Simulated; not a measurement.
# H₂ on a two-dimensional sheet of SiGe of the honeycomb type: a line through an energy map, part 2 of 2

Aim: follow the energy of H₂ on a two-dimensional sheet of SiGe of the honeycomb type (8 atoms of substrate and one adsorbate in a 2 × 2 cell) along one coordinate, height of the H2 axis above the plane of Si1, with the other held at distance H9-H10 = 0.750 Å.

DFT PBE+D3(BJ), scalar-relativistic, plane waves, PAW. Earlier steps stand in the parts before.

## Step 8: Point (0.750 Å, 2.60 Å)

File input.yaml:

```yaml
crystal:
  lattice:
    - [7.8413017966, -1.0e-10, 0.0]
    - [-3.9206508982, 6.7907665546, 0.0]
    - [0.0, 0.0, 18.5880098198]
  atoms:
    - { symbol: Si, position: [0.1666666667, 0.3333333333, 0.2468263071] }
    - { symbol: Si, position: [0.1666666667, 0.8333333333, 0.2468263071] }
    - { symbol: Si, position: [0.6666666667, 0.3333333333, 0.2468263071] }
    - { symbol: Si, position: [0.6666666667, 0.8333333333, 0.2468263071] }
    - { symbol: Ge, position: [0.3333333333, 0.1666666667, 0.2151924837] }
    - { symbol: Ge, position: [0.3333333333, 0.6666666667, 0.2151924837] }
    - { symbol: Ge, position: [0.8333333333, 0.1666666667, 0.2151924837] }
    - { symbol: Ge, position: [0.8333333333, 0.6666666667, 0.2151924837] }
    - { symbol: H, position: [0.7223889787, 0.7776110213, 0.3867014215] }
    - { symbol: H, position: [0.7776110213, 0.7223889787, 0.3867014215] }
basis:
  ecutwfc: 420
kpoints:
  mp_grid: { grid: [6, 6, 1] }
hamiltonian:
  xc: pbe
  pseudopotentials: { kind: paw, paw: { folder: soft_1 } }
  dispersion: d3bj
scf:
  occupations: { method: gaussian, width: 0.1 }
output:
  forces: true
  eigenvalues: true
efield:
  axis: 3
  dipole_correction: true
  ramp_width: 0.04
```

On the command line:

```bash
> dft run input.yaml --threads 1 --pin off --max-ram 3072MiB --backend cpu --events-out ev --progress --plain --runs-dir out
```

Standard output, cut to the lines that bear on the results:

```text
Warning: RAYON_NUM_THREADS=1 ignored (pool sized by the plan → 1); use --threads N
[...]
Pseudopotentials: kind: paw
Pseudopotential: Si, paw, valence charge 4, recommended cutoff 420 eV (normal), <dir>
Pseudopotential: Ge, paw, valence charge 14, recommended cutoff 420 eV (normal), <dir>
Pseudopotential: H, paw, valence charge 1, recommended cutoff 420 eV (normal), <dir>
Functional definition: PBE
[...]
Crystal: 10 atoms, lattice volume = 989.783 Å³
Basis set: ecut = 420 eV, 19293 PW (Γ), exchange–correlation on 108×108×250 points (8 copies of the dense FFT grid, shifted against one another)
Bands: 47, of which v1, the nominal top of the filled ones, is band 37 counted from 1 (36 counted from 0)
Symmetry: 2 space group operations
Space group: Cm (ITA 8), of the structure as read, at distance tolerance 1.0e-4 Å
k-points: 13 of 36 (time reversal used)
[...]
SCF converged after 9 iterations
Free energy (F): -19751.579686 eV
[...]
E sigma→0 (E₀):  -19751.576832 eV
Entropy (-TS):   -0.005709 eV (-0.571 meV/atom)
Fermi energy:    -2.417472 eV
Dipole field:    D = -0.000802 V/Å  (p = -0.004384 e·Å, saw-weighted, corrected)
Work function:   Φ+ = 4.5195 eV   Φ− = 4.5046 eV
Levels:          The Fermi level and band energies are counted from a zero that moves with the ramp; work functions are not
[...]
--- Forces (eV/Å), atoms counted from 1 ---
  atom   1  Si    -0.00559073     0.00322781     0.01927296
  atom   2  Si    -0.05285525    -0.01345045     0.00098539
  atom   3  Si    -0.01477919     0.05249921     0.00098539
  atom   4  Si    -0.07321131     0.04226857    -0.20710742
  atom   5  Ge     0.00560829    -0.00323795     0.01045088
  atom   6  Ge     0.03675912     0.00182771    -0.00999624
  atom   7  Ge     0.01679672    -0.03274819    -0.00999624
  atom   8  Ge     0.05766886    -0.03329513    -0.13524692
[...]
--- Band table (eV; the first three rows and the last of 13) ---
[...]
```

Wall time 27 s (1 thread of Intel Xeon 6975P-C (Granite Rapids), shared host); peak memory 1 GiB.

This gives work function 4.52 eV; gap on the mesh 0.06 eV, too small against the smearing to count.

## Step 9: Point (0.750 Å, 3.00 Å)

input.yaml, as its differences from that of step 8:

```diff
@@ -14,4 +14,4 @@
     - { symbol: Ge, position: [0.8333333333, 0.6666666667, 0.2151924837] }
-    - { symbol: H, position: [0.7223889787, 0.7776110213, 0.3867014215] }
-    - { symbol: H, position: [0.7776110213, 0.7223889787, 0.3867014215] }
+    - { symbol: H, position: [0.7223889787, 0.7776110213, 0.4082206699] }
+    - { symbol: H, position: [0.7776110213, 0.7223889787, 0.4082206699] }
 basis:
```

On the command line:

```bash
> dft run input.yaml --threads 1 --pin off --max-ram 3072MiB --backend cpu --events-out ev --progress --plain --runs-dir out
```

Standard output, cut to the lines that bear on the results:

```text
Warning: RAYON_NUM_THREADS=1 ignored (pool sized by the plan → 1); use --threads N
[...]
[... 5 set-up lines as earlier in the session ...]
[...]
Crystal: 10 atoms, lattice volume = 989.783 Å³
Basis set: ecut = 420 eV, 19293 PW (Γ), exchange–correlation on 108×108×250 points (8 copies of the dense FFT grid, shifted against one another)
Bands: 47, of which v1, the nominal top of the filled ones, is band 37 counted from 1 (36 counted from 0)
[... 2 set-up lines as earlier in the session ...]
k-points: 13 of 36 (time reversal used)
[...]
SCF converged after 8 iterations
Free energy (F): -19751.656381 eV
[...]
E sigma→0 (E₀):  -19751.653285 eV
Entropy (-TS):   -0.006191 eV (-0.619 meV/atom)
Fermi energy:    -2.431756 eV
Dipole field:    D = -0.003511 V/Å  (p = -0.019203 e·Å, saw-weighted, corrected)
Work function:   Φ+ = 4.5564 eV   Φ− = 4.4911 eV
Levels:          The Fermi level and band energies are counted from a zero that moves with the ramp; work functions are not
[...]
--- Forces (eV/Å), atoms counted from 1 ---
  atom   1  Si    -0.00204944     0.00118324     0.00980734
  atom   2  Si    -0.02490439    -0.00763945     0.00310637
  atom   3  Si    -0.00583624     0.02538756     0.00310637
  atom   4  Si    -0.01721909     0.00994145    -0.06708272
  atom   5  Ge     0.00230523    -0.00133093     0.00742704
  atom   6  Ge     0.01693669     0.00256381    -0.00129317
  atom   7  Ge     0.00624802    -0.01594951    -0.00129317
  atom   8  Ge     0.01482576    -0.00855966    -0.04294902
[...]
--- Band table (eV; the first three rows and the last of 13) ---
[...]
```

Run time: 27 s. Hardware: 1 thread of Intel Xeon 6975P-C (Granite Rapids), shared host; peak memory 1 GiB.

From the log: work function 4.56 eV (top face), 4.49 eV (bottom face); gap on the mesh 0.02 eV, too small against the smearing to count; dipole along +c -0.019 e·Å per cell.

## Step 10: Grid point (0.750 Å, 3.60 Å)

input.yaml, as its differences from that of step 9:

```diff
@@ -14,4 +14,4 @@
     - { symbol: Ge, position: [0.8333333333, 0.6666666667, 0.2151924837] }
-    - { symbol: H, position: [0.7223889787, 0.7776110213, 0.4082206699] }
-    - { symbol: H, position: [0.7776110213, 0.7223889787, 0.4082206699] }
+    - { symbol: H, position: [0.7223889787, 0.7776110213, 0.4404995424] }
+    - { symbol: H, position: [0.7776110213, 0.7223889787, 0.4404995424] }
 basis:
```

On the command line:

```bash
> dft run input.yaml --threads 1 --pin off --max-ram 3072MiB --backend cpu --events-out ev --progress --plain --runs-dir out
```

Standard output, cut to the lines that bear on the results:

```text
[...]
SCF converged after 8 iterations
Free energy (F): -19751.670091 eV
[...]
E sigma→0 (E₀):  -19751.666960 eV
Entropy (-TS):   -0.006261 eV (-0.626 meV/atom)
Fermi energy:    -2.440888 eV
Dipole field:    D = -0.005124 V/Å  (p = -0.028029 e·Å, saw-weighted, corrected)
Work function:   Φ+ = 4.5780 eV   Φ− = 4.4827 eV
Levels:          The Fermi level and band energies are counted from a zero that moves with the ramp; work functions are not
[...]
--- Forces (eV/Å), atoms counted from 1 ---
  atom   1  Si    -0.00001000     0.00000577     0.00447267
  atom   2  Si    -0.00795514    -0.00247198     0.00365631
  atom   3  Si    -0.00183677     0.00812534     0.00365631
  atom   4  Si     0.00157919    -0.00091175    -0.00054326
  atom   5  Ge     0.00045048    -0.00026008     0.00349677
  atom   6  Ge     0.00473880     0.00119096     0.00125670
  atom   7  Ge     0.00133800    -0.00469940     0.00125670
  atom   8  Ge     0.00091396    -0.00052768    -0.00327461
[...]
--- Band table (eV; the first three rows and the last of 13) ---
[...]
```

Wall time 25 s (1 thread of Intel Xeon 6975P-C (Granite Rapids), shared host); peak memory 1 GiB.

Read from this run: work function 4.58 eV (top face), 4.48 eV (bottom face); gap on the mesh 7 meV, too small against the smearing to count; dipole along +c -0.028 e·Å per cell.

## Step 11: A further run, with the input changed

input.yaml, as its differences from that of step 10:

```diff
@@ -19,3 +19,3 @@
 kpoints:
-  mp_grid: { grid: [6, 6, 1] }
+  mp_grid: { grid: [6, 5, 2] }
 hamiltonian:
@@ -26,2 +26,3 @@
   occupations: { method: gaussian, width: 0.1 }
+  max_iter: 80
 output:
```

On the command line:

```bash
> dft run input.yaml --threads 1 --pin off --max-ram 3072MiB --backend cpu --events-out ev --progress --plain --runs-dir out
```

Standard output, cut to the lines that bear on the results:

```text
Warning: crystal.symmetry: narrowed to the stabiliser of the k-point mesh — unitary ops 2 → 1; excluded 1 operation that carries a point of the 6×5×2 mesh (shift [0, 0, 0]) off the mesh (the run samples exactly the mesh kpoints.mp_grid names, as under crystal.symmetry.detect: false, and [...]
Warning: RAYON_NUM_THREADS=1 ignored (pool sized by the plan → 1); use --threads N
[...]
[... 5 set-up lines as earlier in the session ...]
[...]
Crystal: 10 atoms, lattice volume = 989.783 Å³
Basis set: ecut = 420 eV, 19293 PW (Γ), exchange–correlation on 108×108×250 points (8 copies of the dense FFT grid, shifted against one another)
Bands: 47, of which v1, the nominal top of the filled ones, is band 37 counted from 1 (36 counted from 0)
Symmetry: 1 space group operations
[...]
SCF converged after 10 iterations
Free energy (F): -19751.677310 eV
[...]
E sigma→0 (E₀):  -19751.677268 eV
Entropy (-TS):   -0.000083 eV (-0.008 meV/atom)
Fermi energy:    -2.443519 eV
Dipole field:    D = -0.005114 V/Å  (p = -0.027971 e·Å, saw-weighted, corrected)
Work function:   Φ+ = 4.5805 eV   Φ− = 4.4855 eV
Levels:          The Fermi level and band energies are counted from a zero that moves with the ramp; work functions are not
[...]
--- Forces (eV/Å), atoms counted from 1 ---
  atom   1  Si     0.01650856    -0.00098322     0.00346694
  atom   2  Si     0.00852230    -0.00349832     0.00260884
  atom   3  Si     0.01468697     0.00719453     0.00261613
  atom   4  Si     0.01815005    -0.00193572    -0.00176426
  atom   5  Ge    -0.01605120     0.00072674     0.00450109
  atom   6  Ge    -0.01174589     0.00224017     0.00223566
  atom   7  Ge    -0.01521271    -0.00377379     0.00222912
  atom   8  Ge    -0.01563933     0.00048349    -0.00245255
[...]
--- Band table (eV; the first three rows and the last of 32) ---
[...]
```

Wall time 73 s (1 thread of Intel Xeon 6975P-C (Granite Rapids), shared host); peak memory 1.4 GiB.

## Step 12: Can this result be trusted?

This run ends as converged, with warnings (symmetry narrowed by mesh). Its log warns: «crystal.symmetry: narrowed to the stabiliser of the k-point mesh — unitary ops 2 → 1; excluded 1 operation that carries a point of the 6×5×2 mesh (shift [0, 0 ...»

The suspect setting: kpoints.mp_grid.grid is [6, 5, 2]. Unequal divisions along equivalent axes break the crystal's symmetry in the sampling.

The way back: set kpoints.mp_grid.grid to [6, 6, 1].

```csv
run,ending,energy change,gap (eV),force (eV/Å),cycles,time
step 10,converged,0,0.01,0.05,8,25 s
altered,converged,-0.7 meV/atom,0.42,0.05,10,73 s
```

Changing the k-point mesh moves the energy by -0.7 meV/atom, and the gap on the mesh goes from 0.01 to 0.42 eV. The energy is not variational in the mesh, so the sign tells nothing. A gap read on a mesh depends on which points the mesh holds, and a coarse mesh shifts the density too. Cost: 10 SCF cycles against 8, 73 s against 25 s.

## Step 13: What came out

What follows sums up all 2 parts.

```
height of the H2 axis above the plane of Si1 (Å)  step  energy (eV)  slope (eV per Å)
                                            0.77     3         7.15             −18.2
                                            1.09     4         3.40              −6.8
                                            1.41     5         1.94              −3.3
                                            1.73     6         1.02              −2.4
                                            2.05     7         0.47              −1.2
                                            2.60     8         0.09              −0.3
                                            3.00     9        0.014              −0.1
                                            3.60    10         0.00               0.0
```

Energies count from the lowest point of the line. Slopes come from the forces (and the stress, where the cell changes), not from differences of energies.

```csv
run,outcome
"step 11, run with mp_grid.grid [6, 5, 2] (against step 10)","converged, 10 SCF cycles; not a sound result"
```

In words: The lowest point computed is at the end of the line, 3.60 Å, but the slope there points inward, so the minimum lies between it and the next point. The highest point computed, at 0.77 Å, lies 7.15 eV above the lowest. This is one cut through a surface in two coordinates; it holds the lowest point sampled, which need not be a minimum. The gap on the mesh closes on part of the grid. The runs have no spin polarisation; an open-shell atom or a torn bond's fragment regains its moment more than about 2.3 Å from its partners, so points where that holds lie too high, by up to some tenths of an eV; an intact closed-shell molecule is not affected. Where forces pass 15 eV/Å atoms stand far too close, the PAW spheres overlap strongly and those numbers are rough.
